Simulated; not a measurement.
# HBr (+2) (triplet): the potential curve near its minimum, part 2 of 3

Aim: the potential curve near its minimum, for HBr (+2) (triplet), with the cost of each level. Charge +2. Spin multiplicity 3.

Gaussian bases. Earlier steps stand in the parts before.

### 23 Bond length 1.4351 Å, r2SCAN-D4/def2-QZVPP

File input.yaml:

```yaml
crystal:
  periodic: [false, false, false]
  atoms:
    - { symbol: Br, position_ang: [0.0, 0.0, 0.0] }
    - { symbol: H, position_ang: [0.0, 0.0, 1.4351] }
magnetization:
  spin_polarized: true
  initial_magnetization: 2
total_charge: 2
basis:
  gaussian: { orbitals: def2-QZVPP.json }
hamiltonian:
  xc: r2scan
  dispersion: d4
```

Command:

```console
$ dft run input.yaml --threads 2 --pin off --max-ram 5120MiB --backend cpu --events-out ev --progress --plain --runs-dir out
```

What it wrote (excerpt; [...] marks lines left out):

```text
Warning: RAYON_NUM_THREADS=2 ignored (pool sized by the plan → 2); use --threads N
[...]
Functional definition: r2SCAN
[...]
539 factors; their error is unknown
[...]
mean field -70030.98129351 eV, -2573.5910938324 hartree, gradient 1.2e-5 eV, S^2 2.007233; 0 other end points of the search recorded, 0 dependent functions left out
reference -70030.98130026 eV, -2573.5910940806 hartree; 18, 16 occupied and 101, 103 virtual orbitals, 539 factors
Total energy: -70030.98209331 eV, -2573.5911232245 hartree
```

Run time: 1.7 s. Hardware: 2 threads of Oxide Virtual Turin-like (Zen 5), shared host; peak memory 0.18 GiB.

### 24 Bond length 1.4897 Å, r2SCAN-D4/def2-QZVPP

Changes to input.yaml since step 23:

```diff
@@ -4,3 +4,3 @@
     - { symbol: Br, position_ang: [0.0, 0.0, 0.0] }
-    - { symbol: H, position_ang: [0.0, 0.0, 1.4351] }
+    - { symbol: H, position_ang: [0.0, 0.0, 1.4897] }
 magnetization:
```

Command:

```console
$ dft run input.yaml --threads 2 --pin off --max-ram 5120MiB --backend cpu --events-out ev --progress --plain --runs-dir out
```

What it wrote (excerpt; [...] marks lines left out):

```text
Warning: RAYON_NUM_THREADS=2 ignored (pool sized by the plan → 2); use --threads N
[...]
[... 1 set-up line as earlier in the session ...]
[...]
539 factors; their error is unknown
[...]
mean field -70031.06696629 eV, -2573.5942422491 hartree, gradient 8.5e-5 eV, S^2 2.007677; 0 other end points of the search recorded, 0 dependent functions left out
reference -70031.06697316 eV, -2573.5942425017 hartree; 18, 16 occupied and 101, 103 virtual orbitals, 539 factors
Total energy: -70031.06775599 eV, -2573.5942712701 hartree
```

It took 1.7 s on 2 threads of Oxide Virtual Turin-like (Zen 5), shared host; peak memory 0.18 GiB.

### 25 Bond length 1.5287 Å, r2SCAN-D4/def2-QZVPP

Changes to input.yaml since step 24:

```diff
@@ -4,3 +4,3 @@
     - { symbol: Br, position_ang: [0.0, 0.0, 0.0] }
-    - { symbol: H, position_ang: [0.0, 0.0, 1.4897] }
+    - { symbol: H, position_ang: [0.0, 0.0, 1.5287] }
 magnetization:
```

Command:

```console
$ dft run input.yaml --threads 2 --pin off --max-ram 5120MiB --backend cpu --events-out ev --progress --plain --runs-dir out
```

What it wrote (excerpt; [...] marks lines left out):

```text
Warning: RAYON_NUM_THREADS=2 ignored (pool sized by the plan → 2); use --threads N
[...]
[... 1 set-up line as earlier in the session ...]
[...]
539 factors; their error is unknown
[...]
mean field -70031.09532157 eV, -2573.5952842863 hartree, gradient 1.0e-5 eV, S^2 2.008078; 0 other end points of the search recorded, 0 dependent functions left out
reference -70031.09532853 eV, -2573.5952845422 hartree; 18, 16 occupied and 101, 103 virtual orbitals, 539 factors
Total energy: -70031.09610433 eV, -2573.5953130522 hartree
```

Wall time 1.6 s (2 threads of Oxide Virtual Turin-like (Zen 5), shared host); peak memory 0.18 GiB.

### 26 Bond length 1.5599 Å, r2SCAN-D4/def2-QZVPP

Changes to input.yaml since step 25:

```diff
@@ -4,3 +4,3 @@
     - { symbol: Br, position_ang: [0.0, 0.0, 0.0] }
-    - { symbol: H, position_ang: [0.0, 0.0, 1.5287] }
+    - { symbol: H, position_ang: [0.0, 0.0, 1.5599] }
 magnetization:
```

Command:

```console
$ dft run input.yaml --threads 2 --pin off --max-ram 5120MiB --backend cpu --events-out ev --progress --plain --runs-dir out
```

What it wrote (excerpt; [...] marks lines left out):

```text
Warning: RAYON_NUM_THREADS=2 ignored (pool sized by the plan → 2); use --threads N
[...]
[... 1 set-up line as earlier in the session ...]
[...]
539 factors; their error is unknown
[...]
mean field -70031.10238386 eV, -2573.5955438207 hartree, gradient 1.2e-5 eV, S^2 2.008457; 0 other end points of the search recorded, 0 dependent functions left out
reference -70031.10239089 eV, -2573.5955440793 hartree; 18, 16 occupied and 101, 103 virtual orbitals, 539 factors
Total energy: -70031.10316125 eV, -2573.5955723892 hartree
```

Wall time 1.4 s (2 threads of Oxide Virtual Turin-like (Zen 5), shared host); peak memory 0.19 GiB.

### 27 Bond length 1.5989 Å, r2SCAN-D4/def2-QZVPP

Changes to input.yaml since step 26:

```diff
@@ -4,3 +4,3 @@
     - { symbol: Br, position_ang: [0.0, 0.0, 0.0] }
-    - { symbol: H, position_ang: [0.0, 0.0, 1.5599] }
+    - { symbol: H, position_ang: [0.0, 0.0, 1.5989] }
 magnetization:
```

Command:

```console
$ dft run input.yaml --threads 2 --pin off --max-ram 5120MiB --backend cpu --events-out ev --progress --plain --runs-dir out
```

What it wrote (excerpt; [...] marks lines left out):

```text
Warning: RAYON_NUM_THREADS=2 ignored (pool sized by the plan → 2); use --threads N
[...]
[... 1 set-up line as earlier in the session ...]
[...]
539 factors; their error is unknown
[...]
mean field -70031.09539397 eV, -2573.5952869470 hartree, gradient 1.5e-5 eV, S^2 2.009019; 0 other end points of the search recorded, 0 dependent functions left out
reference -70031.09540110 eV, -2573.5952872090 hartree; 18, 16 occupied and 101, 103 virtual orbitals, 539 factors
Total energy: -70031.09616494 eV, -2573.5953152795 hartree
```

Wall time 1.8 s (2 threads of Oxide Virtual Turin-like (Zen 5), shared host); peak memory 0.18 GiB.

### 28 Bond length 1.6457 Å, r2SCAN-D4/def2-QZVPP

Changes to input.yaml since step 27:

```diff
@@ -4,3 +4,3 @@
     - { symbol: Br, position_ang: [0.0, 0.0, 0.0] }
-    - { symbol: H, position_ang: [0.0, 0.0, 1.5989] }
+    - { symbol: H, position_ang: [0.0, 0.0, 1.6457] }
 magnetization:
```

Command:

```console
$ dft run input.yaml --threads 2 --pin off --max-ram 5120MiB --backend cpu --events-out ev --progress --plain --runs-dir out
```

What it wrote (excerpt; [...] marks lines left out):

```text
Warning: RAYON_NUM_THREADS=2 ignored (pool sized by the plan → 2); use --threads N
[...]
[... 1 set-up line as earlier in the session ...]
[...]
539 factors; their error is unknown
[...]
mean field -70031.06870031 eV, -2573.5943059732 hartree, gradient 2.0e-5 eV, S^2 2.009847; 0 other end points of the search recorded, 0 dependent functions left out
reference -70031.06870756 eV, -2573.5943062395 hartree; 18, 16 occupied and 101, 103 virtual orbitals, 539 factors
Total energy: -70031.06946417 eV, -2573.5943340444 hartree
```

Run time: 1.6 s. Hardware: 2 threads of Oxide Virtual Turin-like (Zen 5), shared host; peak memory 0.19 GiB.

### 29 Bond length 1.7003 Å, r2SCAN-D4/def2-QZVPP

Changes to input.yaml since step 28:

```diff
@@ -4,3 +4,3 @@
     - { symbol: Br, position_ang: [0.0, 0.0, 0.0] }
-    - { symbol: H, position_ang: [0.0, 0.0, 1.6457] }
+    - { symbol: H, position_ang: [0.0, 0.0, 1.7003] }
 magnetization:
```

Command:

```console
$ dft run input.yaml --threads 2 --pin off --max-ram 5120MiB --backend cpu --events-out ev --progress --plain --runs-dir out
```

What it wrote (excerpt; [...] marks lines left out):

```text
Warning: RAYON_NUM_THREADS=2 ignored (pool sized by the plan → 2); use --threads N
[...]
[... 1 set-up line as earlier in the session ...]
[...]
539 factors; their error is unknown
[...]
mean field -70031.01899656 eV, -2573.5924793939 hartree, gradient 3.0e-5 eV, S^2 2.011073; 0 other end points of the search recorded, 0 dependent functions left out
reference -70031.01900395 eV, -2573.5924796655 hartree; 18, 16 occupied and 101, 103 virtual orbitals, 539 factors
Total energy: -70031.01975361 eV, -2573.5925072151 hartree
```

It took 1.7 s on 2 threads of Oxide Virtual Turin-like (Zen 5), shared host; peak memory 0.18 GiB.

### 30 Bond length 1.7783 Å, r2SCAN-D4/def2-QZVPP

Changes to input.yaml since step 29:

```diff
@@ -4,3 +4,3 @@
     - { symbol: Br, position_ang: [0.0, 0.0, 0.0] }
-    - { symbol: H, position_ang: [0.0, 0.0, 1.7003] }
+    - { symbol: H, position_ang: [0.0, 0.0, 1.7783] }
 magnetization:
```

Command:

```console
$ dft run input.yaml --threads 2 --pin off --max-ram 5120MiB --backend cpu --events-out ev --progress --plain --runs-dir out
```

What it wrote (excerpt; [...] marks lines left out):

```text
Warning: RAYON_NUM_THREADS=2 ignored (pool sized by the plan → 2); use --threads N
[...]
[... 1 set-up line as earlier in the session ...]
[...]
539 factors; their error is unknown
[...]
mean field -70030.92578732 eV, -2573.5890540178 hartree, gradient 4.7e-5 eV, S^2 2.013467; 0 other end points of the search recorded, 0 dependent functions left out
reference -70030.92579493 eV, -2573.5890542972 hartree; 18, 16 occupied and 101, 103 virtual orbitals, 539 factors
Total energy: -70030.92654235 eV, -2573.5890817646 hartree
```

It took 1.6 s on 2 threads of Oxide Virtual Turin-like (Zen 5), shared host; peak memory 0.19 GiB.

### 31 Bond length 1.3727 Å, B3LYP-D4/def2-QZVPP

File input.yaml:

```yaml
crystal:
  periodic: [false, false, false]
  atoms:
    - { symbol: Br, position_ang: [0.0, 0.0, 0.0] }
    - { symbol: H, position_ang: [0.0, 0.0, 1.3727] }
magnetization:
  spin_polarized: true
  initial_magnetization: 2
total_charge: 2
basis:
  gaussian: { orbitals: def2-QZVPP.json }
hamiltonian:
  xc: { name: B3LYP }
  dispersion: d4
```

Command:

```console
$ dft run input.yaml --threads 2 --pin off --max-ram 5120MiB --backend cpu --events-out ev --progress --plain --runs-dir out
```

What it wrote (excerpt; [...] marks lines left out):

```text
Warning: RAYON_NUM_THREADS=2 ignored (pool sized by the plan → 2); use --threads N
[...]
Functional definition: B3LYP
[...]
612 factors; their error is unknown
[...]
mean field -70032.04074301 eV, -2573.6300278835 hartree, gradient 2.1e-5 eV, S^2 2.003640; 0 other end points of the search recorded, 0 dependent functions left out
reference -70032.04087851 eV, -2573.6300328629 hartree; 18, 16 occupied and 101, 103 virtual orbitals, 612 factors
Total energy: -70032.04702422 eV, -2573.6302587136 hartree
```

Wall time 1.2 s (2 threads of Oxide Virtual Turin-like (Zen 5), shared host); peak memory 0.2 GiB.

### 32 Bond length 1.4351 Å, B3LYP-D4/def2-QZVPP

Changes to input.yaml since step 31:

```diff
@@ -4,3 +4,3 @@
     - { symbol: Br, position_ang: [0.0, 0.0, 0.0] }
-    - { symbol: H, position_ang: [0.0, 0.0, 1.3727] }
+    - { symbol: H, position_ang: [0.0, 0.0, 1.4351] }
 magnetization:
```

Command:

```console
$ dft run input.yaml --threads 2 --pin off --max-ram 5120MiB --backend cpu --events-out ev --progress --plain --runs-dir out
```

What it wrote (excerpt; [...] marks lines left out):

```text
Warning: RAYON_NUM_THREADS=2 ignored (pool sized by the plan → 2); use --threads N
[...]
[... 1 set-up line as earlier in the session ...]
[...]
612 factors; their error is unknown
[...]
mean field -70032.23027709 eV, -2573.6369931326 hartree, gradient 2.6e-5 eV, S^2 2.003926; 0 other end points of the search recorded, 0 dependent functions left out
reference -70032.23041326 eV, -2573.6369981368 hartree; 18, 16 occupied and 101, 103 virtual orbitals, 612 factors
Total energy: -70032.23646393 eV, -2573.6372204945 hartree
```

It took 1.1 s on 2 threads of Oxide Virtual Turin-like (Zen 5), shared host; peak memory 0.2 GiB.

### 33 Bond length 1.4897 Å, B3LYP-D4/def2-QZVPP

Changes to input.yaml since step 32:

```diff
@@ -4,3 +4,3 @@
     - { symbol: Br, position_ang: [0.0, 0.0, 0.0] }
-    - { symbol: H, position_ang: [0.0, 0.0, 1.4351] }
+    - { symbol: H, position_ang: [0.0, 0.0, 1.4897] }
 magnetization:
```

Command:

```console
$ dft run input.yaml --threads 2 --pin off --max-ram 5120MiB --backend cpu --events-out ev --progress --plain --runs-dir out
```

What it wrote (excerpt; [...] marks lines left out):

```text
Warning: RAYON_NUM_THREADS=2 ignored (pool sized by the plan → 2); use --threads N
[...]
[... 1 set-up line as earlier in the session ...]
[...]
612 factors; their error is unknown
[...]
mean field -70032.32011751 eV, -2573.6402947071 hartree, gradient 4.2e-5 eV, S^2 2.004260; 0 other end points of the search recorded, 0 dependent functions left out
reference -70032.32025452 eV, -2573.6402997420 hartree; 18, 16 occupied and 101, 103 virtual orbitals, 612 factors
Total energy: -70032.32622477 eV, -2573.6405191447 hartree
```

It took 1.1 s on 2 threads of Oxide Virtual Turin-like (Zen 5), shared host; peak memory 0.2 GiB.

### 34 Bond length 1.5287 Å, B3LYP-D4/def2-QZVPP

Changes to input.yaml since step 33:

```diff
@@ -4,3 +4,3 @@
     - { symbol: Br, position_ang: [0.0, 0.0, 0.0] }
-    - { symbol: H, position_ang: [0.0, 0.0, 1.4897] }
+    - { symbol: H, position_ang: [0.0, 0.0, 1.5287] }
 magnetization:
```

Command:

```console
$ dft run input.yaml --threads 2 --pin off --max-ram 5120MiB --backend cpu --events-out ev --progress --plain --runs-dir out
```

What it wrote (excerpt; [...] marks lines left out):

```text
Warning: RAYON_NUM_THREADS=2 ignored (pool sized by the plan → 2); use --threads N
[...]
[... 1 set-up line as earlier in the session ...]
[...]
612 factors; their error is unknown
[...]
mean field -70032.35135192 eV, -2573.6414425504 hartree, gradient 5.2e-5 eV, S^2 2.004559; 0 other end points of the search recorded, 0 dependent functions left out
reference -70032.35148972 eV, -2573.6414476143 hartree; 18, 16 occupied and 101, 103 virtual orbitals, 612 factors
Total energy: -70032.35740427 eV, -2573.6416649700 hartree
```

Wall time 0.95 s (2 threads of Oxide Virtual Turin-like (Zen 5), shared host); peak memory 0.19 GiB.

### 35 Bond length 1.5599 Å, B3LYP-D4/def2-QZVPP

Changes to input.yaml since step 34:

```diff
@@ -4,3 +4,3 @@
     - { symbol: Br, position_ang: [0.0, 0.0, 0.0] }
-    - { symbol: H, position_ang: [0.0, 0.0, 1.5287] }
+    - { symbol: H, position_ang: [0.0, 0.0, 1.5599] }
 magnetization:
```

Command:

```console
$ dft run input.yaml --threads 2 --pin off --max-ram 5120MiB --backend cpu --events-out ev --progress --plain --runs-dir out
```

What it wrote (excerpt; [...] marks lines left out):

```text
Warning: RAYON_NUM_THREADS=2 ignored (pool sized by the plan → 2); use --threads N
[...]
[... 1 set-up line as earlier in the session ...]
[...]
612 factors; their error is unknown
[...]
mean field -70032.36064640 eV, -2573.6417841163 hartree, gradient 6.0e-5 eV, S^2 2.004840; 0 other end points of the search recorded, 0 dependent functions left out
reference -70032.36078495 eV, -2573.6417892080 hartree; 18, 16 occupied and 101, 103 virtual orbitals, 612 factors
Total energy: -70032.36665615 eV, -2573.6420049705 hartree
```

Wall time 0.95 s (2 threads of Oxide Virtual Turin-like (Zen 5), shared host); peak memory 0.2 GiB.

### 36 Bond length 1.5989 Å, B3LYP-D4/def2-QZVPP

Changes to input.yaml since step 35:

```diff
@@ -4,3 +4,3 @@
     - { symbol: Br, position_ang: [0.0, 0.0, 0.0] }
-    - { symbol: H, position_ang: [0.0, 0.0, 1.5599] }
+    - { symbol: H, position_ang: [0.0, 0.0, 1.5989] }
 magnetization:
```

Command:

```console
$ dft run input.yaml --threads 2 --pin off --max-ram 5120MiB --backend cpu --events-out ev --progress --plain --runs-dir out
```

What it wrote (excerpt; [...] marks lines left out):

```text
Warning: RAYON_NUM_THREADS=2 ignored (pool sized by the plan → 2); use --threads N
[...]
[... 1 set-up line as earlier in the session ...]
[...]
612 factors; their error is unknown
[...]
mean field -70032.35634811 eV, -2573.6416261568 hartree, gradient 5.0e-6 eV, S^2 2.005255; 0 other end points of the search recorded, 0 dependent functions left out
reference -70032.35648777 eV, -2573.6416312893 hartree; 18, 16 occupied and 101, 103 virtual orbitals, 612 factors
Total energy: -70032.36230667 eV, -2573.6418451302 hartree
```

It took 0.96 s on 2 threads of Oxide Virtual Turin-like (Zen 5), shared host; peak memory 0.2 GiB.

### 37 Bond length 1.6457 Å, B3LYP-D4/def2-QZVPP

Changes to input.yaml since step 36:

```diff
@@ -4,3 +4,3 @@
     - { symbol: Br, position_ang: [0.0, 0.0, 0.0] }
-    - { symbol: H, position_ang: [0.0, 0.0, 1.5989] }
+    - { symbol: H, position_ang: [0.0, 0.0, 1.6457] }
 magnetization:
```

Command:

```console
$ dft run input.yaml --threads 2 --pin off --max-ram 5120MiB --backend cpu --events-out ev --progress --plain --runs-dir out
```

What it wrote (excerpt; [...] marks lines left out):

```text
Warning: RAYON_NUM_THREADS=2 ignored (pool sized by the plan → 2); use --threads N
[...]
[... 1 set-up line as earlier in the session ...]
[...]
612 factors; their error is unknown
[...]
mean field -70032.33272952 eV, -2573.6407581898 hartree, gradient 3.6e-5 eV, S^2 2.005860; 0 other end points of the search recorded, 0 dependent functions left out
reference -70032.33287074 eV, -2573.6407633797 hartree; 18, 16 occupied and 101, 103 virtual orbitals, 612 factors
Total energy: -70032.33863097 eV, -2573.6409750639 hartree
```

Wall time 1.2 s (2 threads of Oxide Virtual Turin-like (Zen 5), shared host); peak memory 0.2 GiB.

### 38 Bond length 1.7003 Å, B3LYP-D4/def2-QZVPP

Changes to input.yaml since step 37:

```diff
@@ -4,3 +4,3 @@
     - { symbol: Br, position_ang: [0.0, 0.0, 0.0] }
-    - { symbol: H, position_ang: [0.0, 0.0, 1.6457] }
+    - { symbol: H, position_ang: [0.0, 0.0, 1.7003] }
 magnetization:
```

Command:

```console
$ dft run input.yaml --threads 2 --pin off --max-ram 5120MiB --backend cpu --events-out ev --progress --plain --runs-dir out
```

What it wrote (excerpt; [...] marks lines left out):

```text
Warning: RAYON_NUM_THREADS=2 ignored (pool sized by the plan → 2); use --threads N
[...]
[... 1 set-up line as earlier in the session ...]
[...]
612 factors; their error is unknown
[...]
mean field -70032.28639132 eV, -2573.6390552925 hartree, gradient 6.1e-6 eV, S^2 2.006747; 0 other end points of the search recorded, 0 dependent functions left out
reference -70032.28653466 eV, -2573.6390605599 hartree; 18, 16 occupied and 101, 103 virtual orbitals, 612 factors
Total energy: -70032.29223699 eV, -2573.6392701167 hartree
```

Run time: 1.2 s. Hardware: 2 threads of Oxide Virtual Turin-like (Zen 5), shared host; peak memory 0.2 GiB.

### 39 Bond length 1.7783 Å, B3LYP-D4/def2-QZVPP

Changes to input.yaml since step 38:

```diff
@@ -4,3 +4,3 @@
     - { symbol: Br, position_ang: [0.0, 0.0, 0.0] }
-    - { symbol: H, position_ang: [0.0, 0.0, 1.7003] }
+    - { symbol: H, position_ang: [0.0, 0.0, 1.7783] }
 magnetization:
```

Command:

```console
$ dft run input.yaml --threads 2 --pin off --max-ram 5120MiB --backend cpu --events-out ev --progress --plain --runs-dir out
```

What it wrote (excerpt; [...] marks lines left out):

```text
Warning: RAYON_NUM_THREADS=2 ignored (pool sized by the plan → 2); use --threads N
[...]
[... 1 set-up line as earlier in the session ...]
[...]
612 factors; their error is unknown
[...]
mean field -70032.19757320 eV, -2573.6357912866 hartree, gradient 1.5e-5 eV, S^2 2.008450; 0 other end points of the search recorded, 0 dependent functions left out
reference -70032.19771993 eV, -2573.6357966788 hartree; 18, 16 occupied and 101, 103 virtual orbitals, 612 factors
Total energy: -70032.20339635 eV, -2573.6360052835 hartree
```

It took 1.4 s on 2 threads of Oxide Virtual Turin-like (Zen 5), shared host; peak memory 0.2 GiB.

### 40 Bond length 1.3727 Å, CCSD(T)/def2-QZVPP

File input.yaml:

```yaml
crystal:
  periodic: [false, false, false]
  atoms:
    - { symbol: Br, position_ang: [0.0, 0.0, 0.0] }
    - { symbol: H, position_ang: [0.0, 0.0, 1.3727] }
magnetization:
  spin_polarized: true
  initial_magnetization: 2
total_charge: 2
basis:
  gaussian: { orbitals: def2-QZVPP.json }
correlation:
  method: ccsd_t
scf:
  omitted_lower_state_checks: [cluster_reference]
```

Command:

```console
$ dft run input.yaml --threads 2 --pin off --max-ram 5120MiB --backend cpu --events-out ev --progress --plain --runs-dir out
```

What it wrote (excerpt; [...] marks lines left out):

```text
Warning: RAYON_NUM_THREADS=2 ignored (pool sized by the plan → 2); use --threads N
[...]
Functional definition: HF
[...]
768 factors; integrals over basis functions are off by at most 1.1e-3 eV
[...]
mean field -69985.70353517 eV, -2571.9271669039 hartree, gradient 2.1e-6 eV, S^2 2.014806; 0 other end points of the search recorded, 0 dependent functions left out
9 core orbitals not correlated: weight in the atoms' cores, before any rotation towards them, 1.000 or more for the frozen orbitals, at most 0.000 for the correlated occupied ones
reference -69985.70353517 eV, -2571.9271669039 hartree; 9, 7 occupied and 101, 103 virtual orbitals, 768 factors
second order -14.17562357 eV of doubles, -0.00000000 eV of singles
cycle   1  -13.75173439 eV  change    4.2e-1 eV  update   4.7e-2
[...]
cycle   9  -13.97547526 eV  change   -5.1e-6 eV  update   5.0e-6
perturbative correction -0.23306672 eV, -0.0085650440 hartree
Total energy: -69999.91207715 eV, -2572.4493211909 hartree
Checks for a lower state left out: cluster_reference
```

Run time: 8.1 s. Hardware: 2 threads of Oxide Virtual Turin-like (Zen 5), shared host; peak memory 0.77 GiB.

### 41 Bond length 1.4351 Å, CCSD(T)/def2-QZVPP

Changes to input.yaml since step 40:

```diff
@@ -4,3 +4,3 @@
     - { symbol: Br, position_ang: [0.0, 0.0, 0.0] }
-    - { symbol: H, position_ang: [0.0, 0.0, 1.3727] }
+    - { symbol: H, position_ang: [0.0, 0.0, 1.4351] }
 magnetization:
```

Command:

```console
$ dft run input.yaml --threads 2 --pin off --max-ram 5120MiB --backend cpu --events-out ev --progress --plain --runs-dir out
```

What it wrote (excerpt; [...] marks lines left out):

```text
Warning: RAYON_NUM_THREADS=2 ignored (pool sized by the plan → 2); use --threads N
[...]
[... 1 set-up line as earlier in the session ...]
[...]
769 factors; integrals over basis functions are off by at most 1.0e-3 eV
[...]
mean field -69985.86385425 eV, -2571.9330585215 hartree, gradient 2.7e-6 eV, S^2 2.015275; 0 other end points of the search recorded, 0 dependent functions left out
9 core orbitals not correlated: weight in the atoms' cores, before any rotation towards them, 1.000 or more for the frozen orbitals, at most 0.000 for the correlated occupied ones
reference -69985.86385425 eV, -2571.9330585215 hartree; 9, 7 occupied and 101, 103 virtual orbitals, 769 factors
second order -14.18002878 eV of doubles, -0.00000000 eV of singles
cycle   1  -13.75667378 eV  change    4.2e-1 eV  update   4.7e-2
[...]
cycle   9  -13.98355245 eV  change   -8.3e-6 eV  update   5.7e-6
perturbative correction -0.23623313 eV, -0.0086814074 hartree
Total energy: -70000.08363984 eV, -2572.4556260032 hartree
Checks for a lower state left out: cluster_reference
```

Wall time 9.8 s (2 threads of Oxide Virtual Turin-like (Zen 5), shared host); peak memory 0.77 GiB.

(Part 2 of 3 ends here.)
